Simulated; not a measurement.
# CrInTe3: one candidate structure, part 2 of 2

Aim: relax CrInTe3 from this start, cubic perovskite type (Pm-3m, No. 221), and see where it ends.

DFT PBE, scalar-relativistic, plane waves, PAW. The steps go on from the part before.

## 4. Full relaxation

input.yaml

```yaml
crystal:
  lattice:
    - [5.673939316, 0.0, 0.0]
    - [0.0, 5.673939316, 0.0]
    - [0.0, 0.0, 5.673939316]
  atoms:
    - { symbol: Cr, position: [0.0, 0.0, 0.0], spin: 5.18 }
    - { symbol: In, position: [0.5, 0.5, 0.5] }
    - { symbol: Te, position: [0.0, 0.5, 0.5], spin: -0.36 }
    - { symbol: Te, position: [0.5, 0.0, 0.5], spin: -0.36 }
    - { symbol: Te, position: [0.5, 0.5, 0.0], spin: -0.36 }
basis:
  ecutwfc: 420
kpoints:
  mp_grid: { grid: [8, 8, 8] }
hamiltonian:
  xc: pbe
scf:
  occupations: { method: gaussian, width: 0.1 }
output:
  forces: true
  stress: true
  eigenvalues: true
  populations: true
magnetization:
  spin_polarized: true
relax:
  adjacent_minimum: "off"
  f_tol: 0.01
  max_steps: 80
  cell: { stress_tol: 0.05 }
```

Launch:

```
> dft run input.yaml --threads 1 --pin off --max-ram 2560MiB --backend cpu --events-out ev --progress --plain --runs-dir out
```

Log, cut to the lines that bear on the results:

```text
Warning: RAYON_NUM_THREADS=1 ignored (pool sized by the plan → 1); use --threads N
[...]
Pseudopotentials: kind: paw
Pseudopotential: Cr, paw, valence charge 14, recommended cutoff 420 eV (normal), Cr.paw
Pseudopotential: In, paw, valence charge 13, recommended cutoff 420 eV (normal), In.paw
Pseudopotential: Te, paw, valence charge 16, recommended cutoff 420 eV (normal), Te.paw
Functional definition: PBE
[...]
Crystal: 5 atoms, lattice volume = 182.664 Å³
Basis set: ecut = 420 eV, 3575 PW (Γ), exchange–correlation on 80×80×80 points (8 copies of the dense FFT grid, shifted against one another)
Bands: 49, of which v1, the nominal top of the filled ones, is band 38 counted from 1 (37 counted from 0)
Symmetry: 48 space group operations
Space group: Pm-3m (ITA 221), of the structure as read, at distance tolerance 5.7e-5 Å
[...]
  cell:  # Å, volume = 183.1372 Å³
    - [5.6788297656613675, -8.024708101613482e-36, 2.407412430484045e-35]
    - [-8.024708101613482e-36, 5.6788297656613675, -8.024708101613482e-36]
    - [2.407412430484045e-35, -8.024708101613482e-36, 5.6788297656613675]
  atoms:
    - { symbol: Cr, position: [-5.303661830889161e-37, 3.5357745539261084e-38, -1.4143098215704427e-37] }
    - { symbol: In, position: [0.49999999999999994, 0.49999999999999994, 0.49999999999999994] }
    - { symbol: Te, position: [-5.3036618308891595e-37, 0.49999999999999994, 0.49999999999999994] }
    - { symbol: Te, position: [0.49999999999999994, -2.2982534600519708e-37, 0.49999999999999994] }
    - { symbol: Te, position: [0.49999999999999994, 0.49999999999999994, -3.182197098533494e-37] }
--- Löwdin populations: 5 sites ---
  site symbol       q [e]    m [muB]
     0     Cr     13.3340     4.8582
     1     In     13.0920     0.0291
     2     Te     16.1093    -0.3833
     3     Te     16.1093    -0.3833
     4     Te     16.1093    -0.3833
  spilling = 0.003280 (of n_electrons = 75.000000)
```

Wall time 2.8 min (1 thread of Arm Neoverse V1, shared host); peak memory 0.77 GiB.

The steps of the relaxation:

```
step  E - E(step 1) (eV/cell)  largest force component (eV/Å)  pressure (GPa)  volume (Å³)
   1                   0.0000                          0.0000            0.10       182.66
   2                  -0.0001                          0.0000            0.02       183.14
   3                  -0.0002                          0.0000            0.02       183.14
```

Step 1 is the start. Step 3 repeats the geometry before it on a plane-wave basis chosen anew for that cell, so its energy need not be comparable with the rows above.

|  | before | after | change |
| --- | --- | --- | --- |
| a (Å) | 5.674 | 5.679 | +0.1 % |
| b (Å) | 5.674 | 5.679 | +0.1 % |
| c (Å) | 5.674 | 5.679 | +0.1 % |
| volume (Å³/atom) | 36.53 | 36.63 | +0.3 % |
| shortest distance (Å) | 2.837 | 2.839 | +0.1 % |
| space group (0.01 Å) | Pm-3m | Pm-3m | same |

The run keeps the 48 symmetry operations of the start, so it could not have lowered the symmetry.

By site:

| atom | moment in the atom's sphere (μB) | Löwdin electrons |
| --- | --- | --- |
| Cr1 | 4.69 | 13.33 |
| In2 | 0.01 | 13.09 |
| Te3 | -0.21 | 16.11 |
| Te4 | -0.21 | 16.11 |
| Te5 | -0.21 | 16.11 |

The Löwdin counts miss 0.25 of the 75 electrons, which the atomic orbitals do not span, so they are no charges.

## 5. Variant: xc_grid 1, dispersion d4, chi_scale 0.3

input.yaml

```yaml
crystal:
  lattice:
    - [5.6788297657, 0.0, 0.0]
    - [0.0, 5.6788297657, 0.0]
    - [0.0, 0.0, 5.6788297657]
  atoms:
    - { symbol: Cr, position: [0.0, 0.0, 0.0], spin: 5.18 }
    - { symbol: In, position: [0.5, 0.5, 0.5] }
    - { symbol: Te, position: [0.0, 0.5, 0.5], spin: -0.36 }
    - { symbol: Te, position: [0.5, 0.0, 0.5], spin: -0.36 }
    - { symbol: Te, position: [0.5, 0.5, 0.0], spin: -0.36 }
basis:
  ecutwfc: 420
  xc_grid: 1
kpoints:
  mp_grid: { grid: [8, 8, 8] }
hamiltonian:
  xc: pbe
  dispersion: d4
scf:
  occupations: { method: gaussian, width: 0.1 }
  initial_density: { chi_scale: 0.3 }
output:
  forces: true
  eigenvalues: true
  stress: true
magnetization:
  spin_polarized: true
```

Launch:

```
> dft run input.yaml --threads 1 --pin off --max-ram 2560MiB --backend cpu --events-out ev --progress --plain --runs-dir out
```

Log:

```text
Warning: RAYON_NUM_THREADS=1 ignored (pool sized by the plan → 1); use --threads N
[... 10 set-up lines as earlier in the session ...]
Crystal: 5 atoms, lattice volume = 183.137 Å³
Basis set: ecut = 420 eV, 3695 PW (Γ)
Bands: 49, of which v1, the nominal top of the filled ones, is band 38 counted from 1 (37 counted from 0)
[... 2 set-up lines as earlier in the session ...]
Magnetic group: BNS 221.92 (UNI 1594), of the structure as read, at distance tolerance 5.7e-5 Å
k-points: 35 of 512
[... 7 set-up lines as earlier in the session ...]
Initial density: superposition of atomic densities (chi_scale 0.3, normalization cell)
Starting moments: Σ|m| = 6.26 μB on 4 of 5 sites
[... 2 set-up lines as earlier in the session ...]
SCF iter   1: F=—  HF=-29913.647023 eV  |F-HF|=—  |Δ(HF+E_count)|=         —  Δρ=2.18e-2 (↑2.18e-2 ↓6.43e-3)  dr2=3.06e0  dr2_m=1.73e-1  M=3.557 μB ∫|m|=5.316 μB  β_m=0.30  ethr=3.10e-3  ⟨swp⟩=7.6  Hψ=13844  notcnv=0  defer=8
Mixer restart at iter 1: flushing history
preconditioner: auto → Kerker (q_TF=auto, 2.351 Å⁻¹)  [metal: Δε(μ)=0.021 eV  Ē_g=10.285 eV  σ=0.100 eV  W_gap=0.12  n_scr=32 (ndim 8)  ℏωp=16.7 eV  f_vac=0.023  D(μ)=6.42/eV (n_scr^D=56)]
spin=Collinear: Kerker preconditioning applied to the charge; magnetization (m = ρ↑ − ρ↓) channel mixes plain (no charge-response kernel on spin).
SCF iter   2: F=—  HF=-29913.857964 eV  |F-HF|=—  |Δ(HF+E_count)|=   2.11e-1  Δρ=1.01e-2 (↑1.01e-2 ↓5.87e-3)  dr2=1.51e0  dr2_m=1.87e-2  M=3.606 μB ∫|m|=5.458 μB  β_m=0.46  ethr=3.10e-3  ⟨swp⟩=2.4  Hψ=4648  notcnv=0  defer=213
SCF iter   3: F=—  HF=-29913.763028 eV  |F-HF|=—  |Δ(HF+E_count)|=   9.49e-2  Δρ=4.75e-3 (↑4.75e-3 ↓4.36e-3)  dr2=5.12e-1  dr2_m=3.39e-3  M=3.629 μB ∫|m|=5.602 μB  β_m=0.65  ethr=2.01e-3  ⟨swp⟩=2.6  Hψ=4198  notcnv=0  defer=254
SCF iter   4: F=—  HF=-29913.591721 eV  |F-HF|=—  |Δ(HF+E_count)|=   1.71e-1  Δρ=9.23e-3 (↑9.23e-3 ↓1.75e-3)  dr2=1.79e-1  dr2_m=3.82e-2  M=3.790 μB ∫|m|=5.911 μB  β_m=0.82  ethr=6.83e-4  ⟨swp⟩=3.0  Hψ=4985  notcnv=0  defer=251
SCF iter   5: F=—  HF=-29913.705873 eV  |F-HF|=—  |Δ(HF+E_count)|=   1.14e-1  Δρ=1.59e-3 (↑1.59e-3 ↓7.54e-4)  dr2=8.73e-3  dr2_m=8.94e-4  M=3.773 μB ∫|m|=5.887 μB  β_m=0.86  ethr=2.38e-4  ⟨swp⟩=2.5  Hψ=4662  notcnv=0  defer=246
SCF iter   6: F=—  HF=-29913.712715 eV  |F-HF|=—  |Δ(HF+E_count)|=   6.84e-3  Δρ=9.16e-4 (↑9.16e-4 ↓2.95e-4)  dr2=3.17e-3  dr2_m=3.37e-4  M=3.762 μB ∫|m|=5.895 μB  β_m=0.93  ethr=1.16e-5  ⟨swp⟩=2.3  Hψ=6556  notcnv=0  defer=247
SCF iter   7: F=—  HF=-29913.713237 eV  |F-HF|=—  |Δ(HF+E_count)|=   5.22e-4  Δρ=3.29e-4 (↑3.29e-4 ↓1.17e-4)  dr2=4.87e-4  dr2_m=4.53e-5  M=3.768 μB ∫|m|=5.914 μB  β_m=0.97  ethr=4.23e-6  ⟨swp⟩=2.0  Hψ=3702  notcnv=0  defer=246
SCF iter   8: F=—  HF=-29913.713346 eV  |F-HF|=—  |Δ(HF+E_count)|=   1.09e-4  Δρ=1.36e-4 (↑1.36e-4 ↓3.24e-5)  dr2=8.20e-5  dr2_m=7.43e-6  M=3.773 μB ∫|m|=5.921 μB  β_m=0.98  ethr=6.49e-7  ⟨swp⟩=1.8  Hψ=3671  notcnv=0  defer=246
SCF iter   9: F=—  HF=-29913.713350 eV  |F-HF|=—  |Δ(HF+E_count)|=   3.49e-6  Δρ=3.33e-5 (↑3.33e-5 ↓7.84e-6)  dr2=3.63e-6  dr2_m=4.29e-7  M=3.776 μB ∫|m|=5.923 μB  β_m=0.90  ethr=1.09e-7  ⟨swp⟩=2.0  Hψ=3905  notcnv=0  defer=246
SCF iter  10: F=—  HF=-29913.713349 eV  |F-HF|=—  |Δ(HF+E_count)|=   3.00e-7  Δρ=1.00e-5 (↑1.00e-5 ↓3.71e-6)  dr2=3.64e-7  dr2_m=3.74e-8  M=3.777 μB ∫|m|=5.923 μB  β_m=0.93  ethr=4.84e-9  ⟨swp⟩=2.5  Hψ=5957  notcnv=0  defer=246
SCF iter  11: F=—  HF=-29913.713349 eV  |F-HF|=—  |Δ(HF+E_count)|=   8.32e-8  Δρ=5.72e-6 (↑5.72e-6 ↓1.55e-6)  dr2=1.24e-7  dr2_m=1.21e-8  M=3.777 μB ∫|m|=5.922 μB  β_m=0.97  ethr=4.85e-10  ⟨swp⟩=2.0  Hψ=5985  notcnv=0  defer=246
SCF iter  12: F=—  HF=-29913.713349 eV  |F-HF|=—  |Δ(HF+E_count)|=   2.77e-8  Δρ=3.26e-6 (↑3.26e-6 ↓9.02e-7)  dr2=4.45e-8  dr2_m=3.85e-9  M=3.777 μB ∫|m|=5.922 μB  β_m=0.90  ethr=1.66e-10  ⟨swp⟩=2.0  Hψ=3981  notcnv=0  defer=246
SCF iter  13: F=-29913.713349 eV  HF=-29913.713349 eV  |F-HF|=1.18e-8  |Δ(HF+E_count)|=   2.07e-9  Δρ=1.83e-6 (↑1.83e-6 ↓4.47e-7)  dr2=1.67e-8  dr2_m=1.25e-9  M=3.777 μB ∫|m|=5.922 μB  ethr=5.93e-11  ⟨swp⟩=9.8  Hψ=12246  notcnv=0
SCF 1 converged in 13 iterations: F = -29913.713349 eV  dr2 = 1.67e-8
SCF converged after 13 iterations
Magnetization: 3.7773 μB (39.3887 up, 35.6113 down)
Absolute magnetization: 5.9247 μB (∫|ρ↑−ρ↓|, with the PAW one-centre terms)
Spin contamination: 0.9852 ħ² per cell (⟨S²⟩ above its minimum at these occupations)
Per-site moments (μB) at R_I (Å): [(4.693373727993792, 1.656409852568824), (0.005822120259538579, 1.171258639175625), (-0.20968726282656924, 1.171258639175625), (-0.20968726282656935, 1.171258639175625), (-0.20968726282656944, 1.171258639175625)]
Free energy (F): -29913.713349 eV
Harris-Foulkes:  -29913.713349 eV  (|F-HF|=1.18e-8)
Internal energy: -29913.681088 eV  (E = F + TS)
E sigma→0 (E₀):  -29913.697219 eV
Entropy (-TS):   -0.032261 eV (-6.452 meV/atom)
Fermi energy:    6.125162 eV
--- Per-component energies (eV) ---
  E_band       = -1260.631315
  E_kinetic    = 1123.774302
  E_local      = -7906.816940  (includes V_loc(G=0)·N_el)
  E_nonlocal   = -473.042113
  E_hartree    = 4136.112422
  E_xc         = -720.613351
  E_vxc        = -579.946942  (∫ρ·V_xc dr)
  E_paw        = -19346.351200  (= ΣΔE_a)
  E_vpaw       = -1696.825164  (= ΣTr[D̂ρ^β])
  E_aug_tail   = -0.000078  (compensation charges beyond the density's cutoff)
  E_ewald      = -6724.534614
  E_disp       = -2.209517  (pairwise vdW)
  E_smearing   = -0.032261  (= −TS)
  E_closure    = 0.000000  (closes the sum)
  Σ components = -29913.713349   (vs F -29913.713349, Δ=0.00e0)
--- Forces (eV/Å), atoms counted from 1 ---
  atom   1  Cr    -0.00000000     0.00000000    -0.00000000
  atom   2  In     0.00000000    -0.00000000     0.00000000
  atom   3  Te     0.00000000     0.00000000    -0.00000000
  atom   4  Te     0.00000000    -0.00000000    -0.00000000
  atom   5  Te     0.00000000    -0.00000000     0.00000000
  max |Σ_I F_I| component: 1.08e-28 eV/Å
--- Stress (GPa, compression-positive) ---
       -1.912770      -0.000000       0.000000
       -0.000000      -1.912770       0.000000
        0.000000       0.000000      -1.912770
  P = ⅓ Tr σ = -1.9128 GPa (-19.128 kbar)
--- Band table (eV; the first three rows and the last of 70) ---
  k-point 0 ↑: bands = ["-65.9403", "-37.3682", "-37.3682", "-37.3682", "-30.1578", "-30.1547", "-30.1547", "-30.1235", "-30.1235", "-30.1235", "-30.1176", "-30.1176", "-30.1176", "-30.0597", "-30.0597", "-30.0596", "-30.0596", "-30.0596", "-30.0571", "-8.4927", "-8.4927", "-8.2650", "-8.2650", "-8.2650", "-5.3983", "-3.2948", "-3.2948", "2.2482", "2.2482", "2.2482", "3.7577", "5.4237", "5.4237", "5.4572", "5.4572", "5.4572", "5.7332", "5.7332", "5.7332", "5.8807", "5.8807", "5.8807", "6.1262", "11.3166", "11.3166", "11.3166", "11.3559", "11.3559", "11.7604"]
  k-point 1 ↑: bands = ["-65.9403", "-37.3682", "-37.3682", "-37.3682", "-30.1576", "-30.1547", "-30.1547", "-30.1235", "-30.1232", "-30.1232", "-30.1178", "-30.1178", "-30.1176", "-30.0597", "-30.0596", "-30.0596", "-30.0596", "-30.0596", "-30.0571", "-8.4927", "-8.4866", "-8.2656", "-8.2656", "-8.2650", "-5.3536", "-3.4034", "-3.2921", "2.1195", "2.2840", "2.2840", "4.0853", "5.2778", "5.3212", "5.3669", "5.3669", "5.4373", "5.4581", "5.7080", "5.7080", "5.8337", "5.9058", "5.9058", "6.8490", "10.9491", "11.2569", "11.2569", "11.3541", "11.5733", "11.9418"]
  k-point 2 ↑: bands = ["-65.9403", "-37.3682", "-37.3682", "-37.3682", "-30.1572", "-30.1548", "-30.1547", "-30.1234", "-30.1226", "-30.1226", "-30.1184", "-30.1184", "-30.1176", "-30.0597", "-30.0596", "-30.0596", "-30.0596", "-30.0593", "-30.0574", "-8.4926", "-8.4719", "-8.2672", "-8.2672", "-8.2650", "-5.2237", "-3.6826", "-3.2856", "1.9594", "2.3771", "2.3771", "4.2698", "5.0528", "5.2202", "5.2202", "5.4048", "5.4604", "5.4815", "5.4815", "5.5092", "5.9536", "6.0745", "6.0745", "7.7148", "10.1692", "11.0080", "11.0080", "11.4566", "12.1792", "12.4642"]
  k-point 34 ↓: bands = ["-61.6603", "-33.1370", "-33.1370", "-33.1370", "-30.1861", "-30.1861", "-30.1861", "-30.1578", "-30.1578", "-30.1578", "-30.1570", "-30.1570", "-30.1570", "-30.1131", "-30.1118", "-30.1118", "-30.1116", "-30.1116", "-30.1116", "-8.4261", "-8.4261", "-8.2705", "-8.2705", "-8.2705", "-4.3644", "-4.3644", "-4.3644", "-1.1990", "3.3365", "3.3365", "3.3365", "6.0782", "6.0782", "6.6518", "6.6518", "6.6518", "7.2101", "9.0192", "9.0192", "9.0192", "9.2949", "9.2949", "9.2949", "9.3039", "9.3039", "11.1045", "13.0213", "13.0213", "13.0213"]
```

It took 53 s on 1 thread of Arm Neoverse V1, shared host; peak memory 0.74 GiB.

| run | ending | energy change | pressure (GPa) | gap (eV) | abs. moment (μB) | force (eV/Å) | cycles | time |
| --- | --- | --- | --- | --- | --- | --- | --- | --- |
| step 4 | converged | 0 | 0.0 | 0.00 | 5.92 | 0.00 | - | 2.8 min |
| variant | converged | -441.9 meV/atom (offset of the dispersion model) | -1.9 | 0.00 | 5.92 | 0.00 | 13 | 53 s |

Changing the numerical grids, dispersion term and start moves the energy by -441.9 meV/atom, and the pressure goes from 0.0 to -1.9 GPa.

## 6. Results

This closing draws on all 2 parts. Changes of volume or cell count from the first structure of part 1.

Formation energies count from the elements, computed with the same settings in runs not shown here.

| quantity | value |
| --- | --- |
| cell | a = 5.679 Å, b = 5.679 Å, c = 5.679 Å, α = 90.00°, β = 90.00°, γ = 90.00° |
| space group | Pm-3m (No. 221) |
| volume | 36.63 Å³/atom |
| gap on the mesh | none (metal) |
| formation energy from the elements | +0.796 eV/atom |
| largest moment | 4.69 μB |

What this shows: The space group stayed Pm-3m, and from the first guess the volume went from 25.52 to 36.63 Å³/atom. The formation energy of +0.80 eV/atom is positive, so the elements lie lower than this structure; another structure of the compound can lie lower. Spin-orbit coupling is left out for Te.
